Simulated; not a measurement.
# YbNi2: the cost of one run

Computed with an electronic-structure code (DFT PBEsol, scalar-relativistic, plane waves, PAW, unless a step's input says otherwise).

## (1) The system as given

Symmetry: Fd-3m, No. 227, cubic system. Conventional cell: a = 7.123 Å, b = 7.123 Å, c = 7.123 Å, α = 90.00°, β = 90.00°, γ = 90.00°. Yb (site symmetry -43m) is surrounded by 12 Ni at 2.95 Å and 4 Yb at 3.08 Å. Ni (site symmetry -3m) is surrounded by 6 Ni at 2.52 Å and 6 Yb at 2.95 Å.

Structure file:

```xyz
6
Lattice="0.0000 3.5613 3.5613 3.5613 0.0000 3.5613 3.5613 3.5613 0.0000" Properties=species:S:1:pos:R:3 pbc="T T T"
Yb    5.3419    5.3419    5.3419
Yb    3.5613    3.5613    3.5613
Ni    0.8903    0.8903    0.8903
Ni    0.8903    2.6710    2.6710
Ni    2.6710    0.8903    2.6710
Ni    2.6710    2.6710    0.8903
```

Starting moments: Ni 0.80 μB.

## (2) The first run (PBEsol, 4×4×4 mesh)

The input, input.yaml:

```yaml
crystal:
  lattice:
    - [0.0, 3.56129579, 3.56129579]
    - [3.56129579, 0.0, 3.56129579]
    - [3.56129579, 3.56129579, 0.0]
  atoms:
    - { symbol: Yb, position: [0.75, 0.75, 0.75] }
    - { symbol: Yb, position: [0.5, 0.5, 0.5] }
    - { symbol: Ni, position: [0.125, 0.125, 0.125], spin: 0.8 }
    - { symbol: Ni, position: [0.625, 0.125, 0.125], spin: 0.8 }
    - { symbol: Ni, position: [0.125, 0.625, 0.125], spin: 0.8 }
    - { symbol: Ni, position: [0.125, 0.125, 0.625], spin: 0.8 }
basis:
  ecutwfc: 420
kpoints:
  mp_grid: { grid: [4, 4, 4] }
hamiltonian:
  xc: pbesol
scf:
  occupations: { method: gaussian, width: 0.1 }
  lower_state_search: "off"
output:
  forces: true
  stress: true
  eigenvalues: true
  populations: true
  hubbard: { sites: [{ species: Yb, l: f }] }
magnetization:
  spin_polarized: true
```

Run with:

```bash
> dft run input.yaml --threads 8 --pin off --max-ram 14336MiB --backend cpu --events-out ev --progress --plain --runs-dir out
```

Q: Estimate wall time and peak memory on 8 threads of Arm Neoverse V2, shared host.

About 5.9 s, with a peak of 0.56 GiB.
